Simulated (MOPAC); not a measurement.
# C2H4ClNSi (SMILES C=C1N[SiH]1Cl): PM3

Aim: the vertical ionisation energy of C2H4ClNSi at PM3, from 2 runs. 

The results are computed with MOPAC 23.2.5.

10 further runs of the same task are left out: 10 set aside as unsound or not needed.

**1. The molecule**

C2H4ClNSi: 9 atoms, total charge 0, spin state singlet. SMILES: `C=C1N[SiH]1Cl`. Geometry: optimised at PM3.

Bond lengths: C1–C2 1.318 Å, C2–N3 1.437 Å, C2–Si4 1.762 Å, N3–Si4 1.775 Å, Si4–Cl5 2.065 Å, C1–H6 1.085 Å, C1–H7 1.087 Å, N3–H8 0.990 Å, Si4–H9 1.483 Å. Some angles: C1–C2–N3 131.4°, C1–C2–Si4 162.0°, N3–C2–Si4 66.5°, C2–N3–Si4 65.5°, C2–Si4–N3 48.0°, C2–Si4–Cl5 114.1°, N3–Si4–Cl5 118.7°, C2–C1–H6 121.2°, C2–C1–H7 124.0°, C2–N3–H8 119.5°.

**2. Vibrational wavenumbers at PM3**

File c2h4clnsi.mop:

```
FORCE THERMO(200,600,200) PM3 AUX(PRECISION=6) THREADS=1
job C2H4ClNSi

C      1.396767 +1     0.061148 +1    -0.902000 +1
C      0.352975 +1     0.010721 +1    -0.098060 +1
N     -0.462191 +1    -1.091215 +1     0.334003 +1
Si    -0.979701 +1     0.491375 +1     0.949082 +1
Cl    -2.505619 +1     1.483653 +1    -0.027215 +1
H      1.935535 +1     0.988799 +1    -1.067749 +1
H      1.781720 +1    -0.792988 +1    -1.453325 +1
H     -0.843764 +1    -1.708355 +1    -0.339484 +1
H     -0.927835 +1     0.824878 +1     2.393268 +1
```

Started as:

```
$ mopac c2h4clnsi.mop
```

c2h4clnsi.out:

```text
MOPAC v23.2.5
PM3 CALCULATION RESULTS
[...]
           Empirical Formula: C2 H4 N Si Cl  =     9 atoms
      MOLECULAR POINT GROUP   :   C1
[...]
 DIPOLE           X         Y         Z       TOTAL
 POINT-CHG.     1.145     0.172     1.824     2.161
 HYBRID        -1.082     0.177    -0.908     1.423
 SUM            0.064     0.350     0.916     0.983
          GRADIENT NORM =   0.09270
[...]
          ZERO POINT ENERGY      35.014 KCAL/MOL
[...]
 FREQUENCY           115.01         C 1 -- C 2         +24.8% (337.1%)      0.0%
[...]
 FREQUENCY           177.24         N 3 -- Si4         +28.2% (215.0%)      0.8%
[...]
 FREQUENCY          1910.69         C 1 -- C 2         +44.6% ( 98.5%)     99.6%
[...]
 FREQUENCY          3126.47         C 1 -- H 7         +97.4% ( 99.8%)    100.0%
[...]
 FREQUENCY          3137.46         C 1 -- H 6         +97.2% ( 99.9%)    100.0%
[...]
 FREQUENCY          3466.80         N 3 -- H 8         +98.5% (100.0%)    100.0%
[...]
   TEMP. (K)   PARTITION FUNCTION   H.O.F.    ENTHALPY  HEAT CAPACITY ENTROPY
                                   KCAL/MOL   CAL/MOLE    CAL/K/MOL  CAL/K/MOL
 298.00  VIB.     0.9979D+01                  2063.1587    15.3218    11.4948
         ROT.     0.1820D+06                   888.2803     2.9808    27.0492
         INT.     0.1816D+07                  2951.4390    18.3026    38.5440
         TRA.     0.1049D+28                  1480.4672     4.9680    39.8782
         TOT.                        0.248    4431.9062    23.2707    78.4222
 200.00  VIB.     0.3357D+01                   822.4464     9.8374     6.5190
         ROT.     0.1001D+06                   596.1613     2.9808    25.8605
[...]
           FORCE CONSTANT IN CARTESIAN COORDINATES (Millidynes/A)
    ATOM   CHEMICAL       X               Y               Z
   NUMBER   SYMBOL  FORCE CONSTANT  FORCE CONSTANT  FORCE CONSTANT
      1       C       15.484579        8.772386        1.917751
      2       C       16.321910        4.891108        1.563424
      3       N        4.575974       10.122650        4.018924
      4      Si        3.980940        4.602719        2.544988
      5      Cl        0.242473        0.279710        1.091259
      6       H        1.901982        4.146951        0.335598
      7       H        2.130353        3.895955        0.338898
      8       H        0.642275        3.862734        3.089444
      9       H        0.763782        0.450536        1.238713
[...]
 * JOB ENDED NORMALLY *
[...]
```

Run time: 0.08 s. Hardware: 1 thread of Intel Xeon 6975P-C (Granite Rapids), shared host.

**3. The doublet cation: a single-point energy at PM3**

File mol.mop:

```
PM3 DOUBLET 1SCF DISP CHARGE=1 AUX(PRECISION=6) THREADS=1


C      1.396767 +1     0.061148 +1    -0.902000 +1
C      0.352975 +1     0.010721 +1    -0.098060 +1
N     -0.462191 +1    -1.091215 +1     0.334003 +1
Si    -0.979701 +1     0.491375 +1     0.949082 +1
Cl    -2.505619 +1     1.483653 +1    -0.027215 +1
H      1.935535 +1     0.988799 +1    -1.067749 +1
H      1.781720 +1    -0.792988 +1    -1.453325 +1
H     -0.843764 +1    -1.708355 +1    -0.339484 +1
H     -0.927835 +1     0.824878 +1     2.393268 +1
```

Started as:

```
$ mopac mol.mop
```

mol.out:

```text
MOPAC v23.2.5
PM3 CALCULATION RESULTS
[...]
           Empirical Formula: C2 H4 N Si Cl  =     9 atoms
      MOLECULAR POINT GROUP   :   C1
[...]
     SCF FIELD WAS ACHIEVED
[...]
                              SUM =        184.22290 KCAL/MOL = FINAL HEAT OF FORMATION
          TOTAL ENERGY            =       -842.07731 EV
          ELECTRONIC ENERGY       =      -2521.92395 EV
          CORE-CORE REPULSION     =       1679.84664 EV
          COSMO AREA              =        133.53 SQUARE ANGSTROMS
          COSMO VOLUME            =        124.12 CUBIC ANGSTROMS
          IONIZATION POTENTIAL    =         14.722290 EV
          ALPHA SOMO LUMO (EV)    =        -14.722 -5.663
          BETA  SOMO LUMO (EV)    =        -14.754 -7.349
          NO. OF ALPHA ELECTRONS  =         14
          NO. OF BETA  ELECTRONS  =         13
          MOLECULAR WEIGHT        =        105.5988         POINT GROUP:  C1
[...]
                             CARTESIAN COORDINATES
   1    C        1.396767000     0.061148000    -0.902000000
   2    C        0.352975000     0.010721000    -0.098060000
   3    N       -0.462191000    -1.091215000     0.334003000
   4   Si       -0.979701000     0.491375000     0.949082000
   5   Cl       -2.505619000     1.483653000    -0.027215000
   6    H        1.935535000     0.988799000    -1.067749000
   7    H        1.781720000    -0.792988000    -1.453325000
   8    H       -0.843764000    -1.708355000    -0.339484000
   9    H       -0.927835000     0.824878000     2.393268000
           Empirical Formula: C2 H4 N Si Cl  =     9 atoms
      MOLECULAR POINT GROUP   :   C1
[...]
              NET ATOMIC CHARGES AND DIPOLE CONTRIBUTIONS
  ATOM NO.   TYPE          CHARGE      No. of ELECS.   s-Pop       p-Pop
    1          C           0.142100        3.8579     1.17555     2.68235
    2          C          -0.504034        4.5040     1.29977     3.20426
    3          N           0.202578        4.7974     1.43157     3.36586
    4         Si           1.065980        2.9340     0.92325     2.01077
    5         Cl          -0.146575        7.1466     1.97273     5.17385
    6          H           0.109939        0.8901     0.89006
    7          H           0.097255        0.9027     0.90275
    8          H           0.094701        0.9053     0.90530
    9          H          -0.061942        1.0619     1.06194
 DIPOLE           X         Y         Z       TOTAL
 POINT-CHG.     2.685    -2.778     1.903     4.307
 HYBRID         0.902    -1.113    -1.193     1.864
 SUM            3.587    -3.891     0.710     5.340
[...]
                    (S**2)  =    0.814481
[...]
 * JOB ENDED NORMALLY *
[...]
```

Run time: 0.04 s. Hardware: 1 thread of Intel Xeon 6975P-C (Granite Rapids), shared host.

**4. Results**

At PM3:

| quantity | value |
| --- | --- |
| run 2, PM3: heat of formation | 0.2 kcal/mol |
| run 2, PM3: lowest harmonic wavenumber | 115 cm⁻¹ |
| run 2, PM3: highest harmonic wavenumber | 3467 cm⁻¹ |
| run 2, PM3: zero-point energy | 146.5 kJ/mol |
| doublet cation: total energy | -30.94577 Eh |
| doublet cation: HOMO energy (over α and β) | -14.72 eV |
| doublet cation: LUMO energy (over α and β) | -7.35 eV |
| doublet cation: heat of formation | 184.2 kcal/mol |
| doublet cation: ⟨S²⟩ | 0.814 |
| vertical ionisation energy (to the doublet cation) | 7.978 eV |

**Reading.** Removing an electron at fixed nuclei costs 7.98 eV (184 kcal/mol). All 21 modes (run 2, PM3) are real, so the shape is a minimum at this level.
